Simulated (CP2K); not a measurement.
**C2H3ClNSi (SMILES C[Si](Cl)C#N) at UBLYP-D3(BJ)/DZVP-MOLOPT-SR-GTH (core potential)**

What is the energy change on altering one bond length of C2H3ClNSi at UBLYP-D3(BJ)/DZVP-MOLOPT-SR-GTH (core potential)? 

Program for the calculation: CP2K 2026.2.

2 further runs of the same task are left out: 2 set aside as unsound or not needed.

**1. Starting point**

The species is C2H3ClNSi (8 atoms), meant as a doublet with charge 0. SMILES: `C[Si](Cl)C#N`. Geometry: relaxed at PBE0-D4/def2-TZVP.

Bond lengths: C1–Si2 1.857 Å, Si2–Cl3 2.045 Å, Si2–C4 1.842 Å, C4–N5 1.154 Å, C1–H6 1.093 Å, C1–H7 1.091 Å, C1–H8 1.092 Å. Angles: C1–Si2–Cl3 112.0°, C1–Si2–C4 109.8°, Cl3–Si2–C4 107.5°, Si2–C4–N5 174.6°, Si2–C1–H6 109.8°, Si2–C1–H7 110.5°, Si2–C1–H8 109.7°, H6–C1–H7 109.0°, H6–C1–H8 108.9°, H7–C1–H8 109.0°.

**2. A single-point energy at UBLYP-D3(BJ)/DZVP-MOLOPT-SR-GTH (core potential)**

mol.inp

```
&GLOBAL
    PROJECT_NAME mol
    RUN_TYPE ENERGY
    PRINT_LEVEL MEDIUM
&END

&FORCE_EVAL
    METHOD QS
    &DFT
        BASIS_SET_FILE_NAME BASIS_MOLOPT
        POTENTIAL_FILE_NAME GTH_POTENTIALS
        MULTIPLICITY 2
        UKS T
        &QS
            METHOD GPW
            EPS_DEFAULT 1.0E-10
        &END
        &MGRID
            CUTOFF 400
            REL_CUTOFF 50
            NGRIDS 4
        &END
        &POISSON
            PERIODIC NONE
            POISSON_SOLVER MULTIPOLE
        &END
        &SCF
            SCF_GUESS ATOMIC
            EPS_SCF 1.0E-05
            MAX_SCF 40
            &OT
                MINIMIZER DIIS
                PRECONDITIONER FULL_ALL
            &END
            &OUTER_SCF
                EPS_SCF 1.0E-05
                MAX_SCF 2
            &END
        &END
        &XC
            &XC_FUNCTIONAL BLYP
            &END
            &VDW_POTENTIAL
                POTENTIAL_TYPE PAIR_POTENTIAL
                &PAIR_POTENTIAL
                    TYPE DFTD3(BJ)
                    PARAMETER_FILE_NAME dftd3.dat
                    REFERENCE_FUNCTIONAL BLYP
                    R_CUTOFF 15
                &END
            &END
        &END
        &PRINT
            &MOMENTS
                PERIODIC F
                REFERENCE COM
                MAX_MOMENT 1
            &END
            &MO_CUBES
                NLUMO 2
                NHOMO -1
                WRITE_CUBE F
            &END
            &HIRSHFELD OFF
            &END
        &END
    &END
    &SUBSYS
        &CELL
            ABC 11.2 9.8 11.5
            PERIODIC NONE
        &END
        &COORD
            C      4.497350     4.451750     6.942750
            Si     5.807050     5.644750     6.385550
            Cl     7.691450     4.903750     6.672950
            C      5.613950     5.985850     4.585750
            N      5.449950     6.294950     3.485850
            H      4.607650     3.505050     6.406950
            H      4.582250     4.264750     8.014150
            H      3.508550     4.864550     6.731550
        &END
        &KIND C
            BASIS_SET DZVP-MOLOPT-SR-GTH-q4
            POTENTIAL GTH-BLYP-q4
        &END
        &KIND Si
            BASIS_SET DZVP-MOLOPT-SR-GTH-q4
            POTENTIAL GTH-BLYP-q4
        &END
        &KIND Cl
            BASIS_SET DZVP-MOLOPT-SR-GTH-q7
            POTENTIAL GTH-BLYP-q7
        &END
        &KIND N
            BASIS_SET DZVP-MOLOPT-SR-GTH-q5
            POTENTIAL GTH-BLYP-q5
        &END
        &KIND H
            BASIS_SET DZVP-MOLOPT-SR-GTH-q1
            POTENTIAL GTH-BLYP-q1
        &END
    &END
&END
```

The run is started by

```console
OMP_NUM_THREADS=1 cp2k.psmp mol.inp > mol.out
```

Output:

```text
CP2K| version string:                                       CP2K version 2026.2
[...]
 GLOBAL| Method name                                                        CP2K
[...]
 GLOBAL| Run type                                                         ENERGY
[...]
 DFT| Spin unrestricted (spin-polarized) Kohn-Sham calculation               UKS
 DFT| Multiplicity                                                             2
[...]
 DFT| Charge                                                                   0
[...]
 FUNCTIONAL| BECKE88:
 FUNCTIONAL| LYP:
[...]
 QS| Method:                                                                 GPW
[...]
 QS| Density cutoff [a.u.]:                                                200.0
[...]
 QS| Relative density cutoff [a.u.]:                                        25.0
[...]
                             - Atoms:                                          8
[...]
                             - Spherical basis functions:                     80
[...]
 Number of electrons:                                                         14
[...]
     1 OT DIIS     0.15E+00    2.5     0.10785699       -39.1688792864 -3.92E+01
[...]
    19 OT DIIS     0.15E+00    2.9     0.00000893       -41.8731589916 -9.75E-08
  *** SCF run converged in    19 steps ***
[...]
  Overlap energy of the core charge distribution:               0.00000773738117
  Self energy of the core charge distribution:                -99.83656460415196
  Core Hamiltonian energy:                                     27.00427739649368
  Hartree energy:                                              41.96710026897698
  Exchange-correlation energy:                                -10.99044121658890
  Dispersion energy:                                           -0.01753857374515
  Total energy:                                               -41.87315899163418
[...]
                     Mulliken Population Analysis
 #  Atom  Element  Kind  Atomic population (alpha,beta) Net charge  Spin moment
       1     C        1         2.190974     2.134429    -0.325403     0.056545
       2     Si       2         2.199152     1.434088     0.366760     0.765064
       3     Cl       3         3.600079     3.518624    -0.118703     0.081456
       4     C        1         1.871183     1.871390     0.257427    -0.000208
       5     N        4         2.752492     2.668477    -0.420969     0.084015
       6     H        5         0.466596     0.448374     0.085030     0.018221
       7     H        5         0.459863     0.462070     0.078067    -0.002207
       8     H        5         0.459661     0.462547     0.077792    -0.002886
 # Total charge and spin       14.000000    13.000000    -0.000000     1.000000
[...]
  Dipole moment [Debye]
    X= -0.1094428E+01 Y= -0.1227210E+01 Z=  0.3447536E+01  Total=      3.8195974
[...]
 HOMO - LUMO gap [eV] :    4.130303
 ENERGY| Total FORCE_EVAL ( QS ) energy [hartree]            -41.873158991634185
[...]
```

Run time: 56 s. Hardware: 1 thread of Arm Neoverse V1, shared host; peak memory 1.2 GiB.

**3. The distorted shape at the same level**

run.inp

```
&GLOBAL
  PROJECT_NAME run
  RUN_TYPE ENERGY
  PRINT_LEVEL MEDIUM
&END GLOBAL

&FORCE_EVAL
  METHOD QS
  &DFT
    BASIS_SET_FILE_NAME BASIS_MOLOPT
    POTENTIAL_FILE_NAME GTH_POTENTIALS
    MULTIPLICITY 2
    UKS T
    &QS
      METHOD GPW
      EPS_DEFAULT 1.0E-10
    &END QS
    &MGRID
      CUTOFF 400
      REL_CUTOFF 50
      NGRIDS 4
    &END MGRID
    ! cluster boundary conditions
    &POISSON
      PERIODIC NONE
      POISSON_SOLVER MULTIPOLE
    &END POISSON
    ! SCF settings
    &SCF
      SCF_GUESS ATOMIC
      EPS_SCF 1.0E-05
      MAX_SCF 40
      &OT
        MINIMIZER DIIS
        PRECONDITIONER FULL_ALL
      &END OT
      &OUTER_SCF
        EPS_SCF 1.0E-05
        MAX_SCF 2
      &END OUTER_SCF
    &END SCF
    &XC
      &XC_FUNCTIONAL BLYP
      &END XC_FUNCTIONAL
      &VDW_POTENTIAL
        POTENTIAL_TYPE PAIR_POTENTIAL
        &PAIR_POTENTIAL
          TYPE DFTD3(BJ)
          PARAMETER_FILE_NAME dftd3.dat
          REFERENCE_FUNCTIONAL BLYP
          R_CUTOFF 15
        &END PAIR_POTENTIAL
      &END VDW_POTENTIAL
    &END XC
    &PRINT
      &MOMENTS
        PERIODIC F
        REFERENCE COM
        MAX_MOMENT 1
      &END MOMENTS
      &MO_CUBES
        NLUMO 2
        NHOMO -1
        WRITE_CUBE F
      &END MO_CUBES
      &HIRSHFELD OFF
      &END HIRSHFELD
    &END PRINT
  &END DFT
  ! atoms, cell and kinds
  &SUBSYS
    &CELL
      ABC 11.3 9.8 11.5
      PERIODIC NONE
    &END CELL
    &COORD
      C     -0.562619    -0.606704     0.814272
      Si     0.747081     0.586296     0.257072
      Cl     2.631481    -0.154704     0.544472
      C      0.553981     0.927396    -1.542728
      N      0.389981     1.236496    -2.642628
      H     -0.452319    -1.553404     0.278472
      H     -0.477719    -0.793704     1.885672
      H     -1.699700    -0.132000     0.571400
    &END COORD
    &TOPOLOGY
      &CENTER_COORDINATES
      &END CENTER_COORDINATES
    &END TOPOLOGY
    &KIND C
      BASIS_SET DZVP-MOLOPT-SR-GTH-q4
      POTENTIAL GTH-BLYP-q4
    &END KIND
    &KIND Si
      BASIS_SET DZVP-MOLOPT-SR-GTH-q4
      POTENTIAL GTH-BLYP-q4
    &END KIND
    &KIND Cl
      BASIS_SET DZVP-MOLOPT-SR-GTH-q7
      POTENTIAL GTH-BLYP-q7
    &END KIND
    &KIND N
      BASIS_SET DZVP-MOLOPT-SR-GTH-q5
      POTENTIAL GTH-BLYP-q5
    &END KIND
    &KIND H
      BASIS_SET DZVP-MOLOPT-SR-GTH-q1
      POTENTIAL GTH-BLYP-q1
    &END KIND
  &END SUBSYS
&END FORCE_EVAL
```

The run is started by

```console
OMP_NUM_THREADS=1 cp2k.psmp run.inp > run.out
```

Output, shortened:

```text
CP2K| version string:                                       CP2K version 2026.2
[...]
 GLOBAL| Method name                                                        CP2K
[...]
 GLOBAL| Run type                                                         ENERGY
[...]
 DFT| Spin unrestricted (spin-polarized) Kohn-Sham calculation               UKS
 DFT| Multiplicity                                                             2
[...]
 DFT| Charge                                                                   0
[...]
 FUNCTIONAL| BECKE88:
 FUNCTIONAL| LYP:
[...]
 QS| Method:                                                                 GPW
[...]
 QS| Density cutoff [a.u.]:                                                200.0
[...]
 QS| Relative density cutoff [a.u.]:                                        25.0
[...]
                             - Atoms:                                          8
[...]
                             - Spherical basis functions:                     80
[...]
 Number of electrons:                                                         14
[...]
     1 OT DIIS     0.15E+00    2.6     0.11935799       -38.9393124197 -3.89E+01
[...]
    21 OT DIIS     0.15E+00    2.7     0.00000745       -41.8618334691 -6.22E-08
  *** SCF run converged in    21 steps ***
[...]
  Overlap energy of the core charge distribution:               0.00000745174710
  Self energy of the core charge distribution:                -99.83656460415196
  Core Hamiltonian energy:                                     26.87477257734235
  Hartree energy:                                              42.06281091255919
  Exchange-correlation energy:                                -10.94534325359576
  Dispersion energy:                                           -0.01751655302780
  Total energy:                                               -41.86183346912691
[...]
                     Mulliken Population Analysis
 #  Atom  Element  Kind  Atomic population (alpha,beta) Net charge  Spin moment
       1     C        1         2.205223     2.148942    -0.354164     0.056281
       2     Si       2         2.208942     1.443422     0.347636     0.765520
       3     Cl       3         3.599765     3.518062    -0.117828     0.081703
[...]
  Dipole moment [Debye]
    X= -0.1138247E+01 Y= -0.1230854E+01 Z=  0.3450472E+01  Total=      3.8361912
[...]
 HOMO - LUMO gap [eV] :    4.129110
 ENERGY| Total FORCE_EVAL ( QS ) energy [hartree]            -41.861833469126907
[...]
```

It took 61 s on 1 thread of Arm Neoverse V1, shared host; peak memory 1.2 GiB.

**4. Outcome**

At UBLYP-D3(BJ)/DZVP-MOLOPT-SR-GTH (core potential):

| quantity | value |
| --- | --- |
| first shape: total energy | -41.87316 Eh |
| first shape: dipole moment | 3.82 D |
| first shape: HOMO energy (highest over α and β) | -5.46 eV |
| first shape: LUMO energy (lowest over α and β) | -3.78 eV |
| first shape: dispersion energy | -46.05 kJ/mol |
| first shape: ⟨S²⟩ | 0.753 |
| distorted shape: total energy | -41.86183 Eh |
| distorted shape: dipole moment | 3.84 D |
| distorted shape: HOMO energy (highest over α and β) | -5.46 eV |
| distorted shape: LUMO energy (lowest over α and β) | -3.77 eV |
| distorted shape: dispersion energy | -45.99 kJ/mol |
| distorted shape: ⟨S²⟩ | 0.753 |
| energy change with the C1–H8 bond stretched from 1.092 to 1.256 Å | 0.308 eV |

What this shows: With the C1–H8 bond stretched from 1.092 to 1.256 Å the energy rises by 0.31 eV (7.1 kcal/mol). The first shape isn't relaxed at this level, so the change isn't measured from a minimum.
